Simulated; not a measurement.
# C on a Al(001) slab cut from the P6_3/mmc phase: a line through a two-coordinate scan

Computed with an electronic-structure code (DFT PBE, scalar-relativistic, plane waves, PAW, unless a step's input says otherwise).

### Step 1. The starting structure

Symmetry: Cm, No. 8, monoclinic system. The conventional cell has a = 4.944 Å, b = 2.854 Å, c = 33.476 Å, α = 90.00°, β = 90.00°, γ = 90.00°. Al (site symmetry m) has 9 Al at 2.85 to 2.87 Å as nearest neighbours. Around Al (site symmetry m) lie 12 Al at 2.85 to 2.87 Å. Al (site symmetry m) has 12 Al at 2.85 to 2.88 Å as nearest neighbours. Al (site symmetry m) is surrounded by 12 Al at 2.85 to 2.91 Å. Around Al (site symmetry m) lie 1 C at 1.76 Å.

Coordinates:

```
Al C
1.0
     2.85432    0.00000    0.00000
    -1.42716    2.47192    0.00000
     0.00000    0.00000   33.47606
Al C
8 1
Direct
  0.33333 0.66667 0.11949
  0.00000 0.00000 0.18956
  0.66667 0.33333 0.25964
  0.00000 0.00000 0.32971
  0.33333 0.66667 0.39922
  0.00000 0.00000 0.46965
  0.66667 0.33333 0.54010
  0.00000 0.00000 0.61166
  0.22222 0.77778 0.65289
```

This is the start of the line's first point, built on a substrate relaxed beforehand with the same method.

### Step 2. Plan of the line

Atoms count from 1 in the order of the input.

C is moved along a line over the surface and along the normal, above a rigid substrate.

The axes are (1) position of C9 along the long diagonal of the hexagonal surface cell, from above Al8: 9 values from 0.00 to 4.39 Å, periodic; (2) height of C9 above the plane of Al8: 8 values from 0.63 to 3.73 Å.

Nothing else is relaxed. Points are written as (first, second).

### Step 3. Grid point (1.10 Å, 1.38 Å)

The cell repeats along c, and a dipole correction in the vacuum removes the field between the copies.

input.yaml reads:

```yaml
crystal:
  lattice:
    - [2.854322333, 0.0, 0.0]
    - [-1.4271611665, 2.471915651, 0.0]
    - [0.0, 0.0, 33.4760593533]
  atoms:
    - { symbol: Al, position: [0.3333333333, 0.6666666667, 0.119488377] }
    - { symbol: Al, position: [0.0, 0.0, 0.1895622803] }
    - { symbol: Al, position: [0.6666666667, 0.3333333333, 0.2596361837] }
    - { symbol: Al, position: [0.0, 0.0, 0.3297100869] }
    - { symbol: Al, position: [0.3333333333, 0.6666666667, 0.3992195594] }
    - { symbol: Al, position: [0.0, 0.0, 0.469653648] }
    - { symbol: Al, position: [0.6666666667, 0.3333333333, 0.540099681] }
    - { symbol: Al, position: [0.0, 0.0, 0.6116627748] }
    - { symbol: C, position: [0.2222222222, -0.2222222222, 0.6528862649] }
basis:
  ecutwfc: 420
kpoints:
  mp_grid: { grid: [9, 9, 1] }
hamiltonian:
  xc: pbe
scf:
  occupations: { method: gaussian, width: 0.1 }
output:
  forces: true
  eigenvalues: true
efield:
  axis: 3
  dipole_correction: true
  ramp_width: 0.04
```

Launch:

```
> dft run input.yaml --threads 1 --pin off --max-ram 3072MiB --backend cpu --events-out ev --progress --plain --runs-dir out
```

Q: Estimate wall time and peak memory on 1 thread of Arm Neoverse V1, shared host.

About 13 s, with a peak of 0.41 GiB.
